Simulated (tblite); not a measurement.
**CH4AlFN2 (SMILES [H]/N=C\[NH][AlH][F]) at GFN1-xTB**

What is the energy difference between two shapes of CH4AlFN2 at GFN1-xTB? 

Program for the calculation: tblite 0.8.0.

31 further runs of the same task are left out: 31 set aside as unsound or not needed.

**1. Starting point**

The species is CH4AlFN2 (9 atoms), meant as a singlet with charge 0. SMILES: `[H]/N=C\[NH][AlH][F]`. Geometry: optimised at GFN1-xTB. This is one conformer, not always the lowest.

Bond lengths: N1–C2 1.264 Å, C2–N3 1.390 Å, N3–Al4 1.805 Å, Al4–F5 1.643 Å, N1–H6 1.027 Å, C2–H7 1.092 Å, N3–H8 1.015 Å, Al4–H9 1.492 Å. Angles: N1–C2–N3 124.9°, C2–N3–Al4 130.1°, N3–Al4–F5 118.0°, N1–C2–H7 120.3°, N3–C2–H7 114.8°, C2–N1–H6 111.8°, C2–N3–H8 110.5°, Al4–N3–H8 119.4°, N3–Al4–H9 124.8°, F5–Al4–H9 117.2°.

**2. Vibrational wavenumbers at GFN1-xTB**

molecule.xyz

```xyz
9
start geometry
N      0.811178    -0.630057     1.594188
C      1.211968     0.051292     0.608179
N      0.426842     0.411521    -0.481205
Al    -1.304627     0.047334    -0.838332
F     -2.142242    -0.858208     0.247316
H     -0.177337    -0.893711     1.499181
H      2.244300     0.405668     0.566668
H      0.968295     0.958244    -1.143483
H     -2.038375     0.507927    -2.052512
```

xtb_job.py

```python
"""GFN1-xTB harmonic vibrations"""
import json
import numpy as np
from tblite.interface import Calculator
from tblite.interface import symbols_to_numbers
from ase.data import atomic_masses

symbols = list(map(str, np.loadtxt("molecule.xyz", skiprows=2, usecols=0, dtype=str, ndmin=1)))
numbers = np.array(symbols_to_numbers(symbols))
positions = np.loadtxt("molecule.xyz", skiprows=2, usecols=(1, 2, 3), ndmin=2) / 0.529177210903

xtb = Calculator("GFN1-xTB", numbers, positions, charge=0, uhf=0)
xtb.set("verbosity", 0)
xtb.set("accuracy", 0.01)
wfn = xtb.singlepoint()
h = 0.005  # bohr
n = positions.size
H, D = np.zeros((n, n)), np.zeros((n, 3))
for a in range(n):
    g, d = [], []
    for sign in (1, -1):
        x = positions.ravel().copy()
        x[a] += sign * h
        xtb.update(x.reshape(-1, 3))
        y = xtb.singlepoint()
        g.append(y.get('gradient').ravel())
        d.append(y.get('dipole'))
    H[a], D[a] = (g[0] - g[1]) / (2 * h), (d[0] - d[1]) / (2 * h)
mass = np.repeat(atomic_masses[numbers], 3)
H = (H + H.T) / 2 / np.sqrt(np.outer(mass, mass))
# project out translations and rotations
com = positions - atomic_masses[numbers] @ positions / atomic_masses[numbers].sum()
T = [np.tile(v, len(numbers)) for v in np.eye(3)] + [np.cross(com, v).ravel() for v in np.eye(3)]
U, sv, _ = np.linalg.svd((np.array(T) * np.sqrt(mass)).T)
Q = U[:, (sv > 1e-3 * sv.max()).sum():]
w, V = np.linalg.eigh(Q.T @ H @ Q)
freq = np.sign(w) * np.sqrt(np.abs(w)) * 5140.487
inten = (((Q @ V).T / np.sqrt(mass)) @ D) ** 2
inten = inten.sum(axis=1) * 974.88
print(f"E = {wfn.get('energy'):.8f} Eh, max gradient {np.abs(wfn.get('gradient')).max():.2e} Eh/bohr")
print("mode   frequency/cm^-1   IR/(km/mol)")
for i, (v, s) in enumerate(zip(freq, inten), 1):
    print(f"{i:4d} {v:14.2f} {s:14.3f}")
zpe = freq[freq > 0].sum() / 2 / 219474.63
print(f"imaginary modes: {(freq < -10).sum()}, zero-point energy {zpe:.6f} Eh = {zpe * 627.5095:.4f} kcal/mol")
out = {k: np.asarray(wfn.get(k)).tolist() for k in ("energy", "gradient", "charges", "dipole", "orbital-energies", "orbital-occupations")}
out.update(symbols=symbols, positions=(positions * 0.529177210903).tolist(), frequencies=freq.tolist(), intensities=inten.tolist(), zpe=zpe)
json.dump(out, open("results.json", "w"))
```

Launch:

```
$ python xtb_job.py
```

Log:

```text
E = -17.15582608 Eh, max gradient 5.58e-06 Eh/bohr
mode   frequency/cm^-1   IR/(km/mol)
   1          18.12          0.055
   2         131.42          1.764
   3         137.43         20.156
   4         211.92         49.532
   5         342.11        249.618
   6         475.39         58.083
   7         541.08         51.785
   8         562.19         81.734
   9         631.22         89.254
  10         707.31        233.794
  11         760.11        112.553
  12        1013.77         72.515
  13        1081.50         59.796
  14        1168.89         16.846
  15        1284.67        355.014
  16        1353.67         99.428
  17        1674.92        454.021
  18        1892.16        387.390
  19        3014.12         67.149
  20        3301.64          8.182
  21        3389.51          0.789
imaginary modes: 0, zero-point energy 0.053977 Eh = 33.8710 kcal/mol
```

It took 1 s on 1 thread of Intel Xeon at 2.50GHz (Skylake/Cascade Lake), shared host.

**3. The distorted shape: energy and gradient at GFN1-xTB**

job.py

```python
import json
import numpy as np
from tblite.interface import Calculator

symbols = ["N", "C", "N", "Al", "F", "H", "H", "H", "H"]
numbers = np.array([7, 6, 7, 13, 9, 1, 1, 1, 1])
positions = np.array([
    [1.197227, -0.516445, 1.614861],
    [1.518397, 0.153605, 0.605861],
    [0.699437, 0.485415, -0.463729],
    [-1.037123, 0.105165, -0.793539],
    [-2.067443, -0.776765, 0.137511],
    [-0.069120, -0.918640, 1.607880],
    [2.543937, 0.515035, 0.548481],
    [1.171557, 1.037905, -1.174279],
    [-1.618733, 0.657335, -2.070159],
]) / 0.52917721  # angstrom to bohr

xtb = Calculator("GFN1-xTB", numbers, positions, charge=0, uhf=0)
xtb.set("verbosity", 0)
xtb.set("accuracy", 0.1)
xtb.add("spin-polarization", 1.0)
res = xtb.singlepoint()

print(f"E(total): {res.get('energy') * 2625.4996:.8f} kJ/mol")
eps = np.atleast_2d(res.get("orbital-energies")) * 27.211386
occ = np.atleast_2d(res.get("orbital-occupations"))
filled = occ.sum(axis=0) if eps.shape[0] == 1 else occ[0]
homo = np.nonzero(filled > 0.5)[0].max()
print("  MO   occupation   energy/eV")
for i in range(max(0, homo - 4), min(eps.shape[1], homo + 5)):
    print(f"{i + 1:4d} {filled[i]:10.4f} {eps[0, i]:12.4f}")
mu = res.get("dipole") * 2.541746
print(f"dipole: {np.linalg.norm(mu):.4f} D, components " + " ".join(f"{c:.4f}" for c in mu))
q = res.get("charges")
g = res.get("gradient")
print("atom     charge      dE/dx        dE/dy        dE/dz   (Eh/bohr)")
for i, s in enumerate(symbols):
    print(f"{s:<2}{i + 1:<3} {q[i]:9.4f} {g[i, 0]:12.7f} {g[i, 1]:12.7f} {g[i, 2]:12.7f}")
print(f"gradient norm {np.linalg.norm(g):.6f} Eh/bohr")
out = {k: np.asarray(res.get(k)).tolist() for k in ("energy", "gradient", "charges", "dipole", "orbital-energies", "orbital-occupations")}
out.update(symbols=symbols, positions=(positions * 0.529177210903).tolist())
json.dump(out, open("results.json", "w"))
```

Launch:

```
$ python job.py
```

Log:

```text
E(total): -44947.75819560 kJ/mol
  MO   occupation   energy/eV
  10     1.0000     -13.6075
  11     1.0000     -13.4247
  12     1.0000     -12.7787
  13     1.0000     -11.4000
  14     1.0000     -11.0824
  15     0.0000      -6.9780
  16     0.0000      -6.1826
  17     0.0000      -4.5080
  18     0.0000      -3.5202
dipole: 5.1097 D, components 0.6716 2.6630 -4.3089
atom     charge      dE/dx        dE/dy        dE/dz   (Eh/bohr)
N 1     -0.4224    0.0836494    0.0343380   -0.0139104
C 2      0.3050    0.0033414   -0.0054291    0.0125527
N 3     -0.4505    0.0007070    0.0032540   -0.0057046
Al4      0.5806    0.0030150   -0.0025020    0.0058005
F 5     -0.3416   -0.0027336   -0.0001191   -0.0012854
H 6      0.1587   -0.0839974   -0.0302280    0.0060304
H 7      0.0230   -0.0020790   -0.0016378    0.0015725
H 8      0.2147   -0.0023221    0.0006844   -0.0025639
H 9     -0.0675    0.0004192    0.0016396   -0.0024919
gradient norm 0.129253 Eh/bohr
```

Run time: 0.4 s. Hardware: 1 thread of Intel Xeon at 2.50GHz (Skylake/Cascade Lake), shared host.

**4. What came out**

At GFN1-xTB:

| quantity | value |
| --- | --- |
| first shape: total energy | -17.15583 Eh |
| first shape: dipole moment | 5.59 D |
| first shape: HOMO energy | -10.95 eV |
| first shape: LUMO energy | -6.83 eV |
| first shape: HOMO–LUMO gap | 4.12 eV |
| first shape: largest force on an atom | 0.000 eV/Å |
| first shape: lowest harmonic wavenumber | 18 cm⁻¹ |
| first shape: highest harmonic wavenumber | 3390 cm⁻¹ |
| first shape: zero-point energy | 141.7 kJ/mol |
| distorted shape: total energy | -17.11970 Eh |
| distorted shape: dipole moment | 5.11 D |
| distorted shape: HOMO energy | -11.08 eV |
| distorted shape: LUMO energy | -6.98 eV |
| distorted shape: HOMO–LUMO gap | 4.10 eV |
| distorted shape: largest force on an atom | 4.704 eV/Å |
| energy change with the atoms displaced | 0.983 eV |

**Reading.** With the atoms displaced the energy rises by 0.98 eV (22.7 kcal/mol). All 21 modes (first shape) are real, though the softest (18 cm⁻¹) is within numerical noise. Mulliken charges (first shape) run from -0.47 on N1 to +0.59 on Al4.
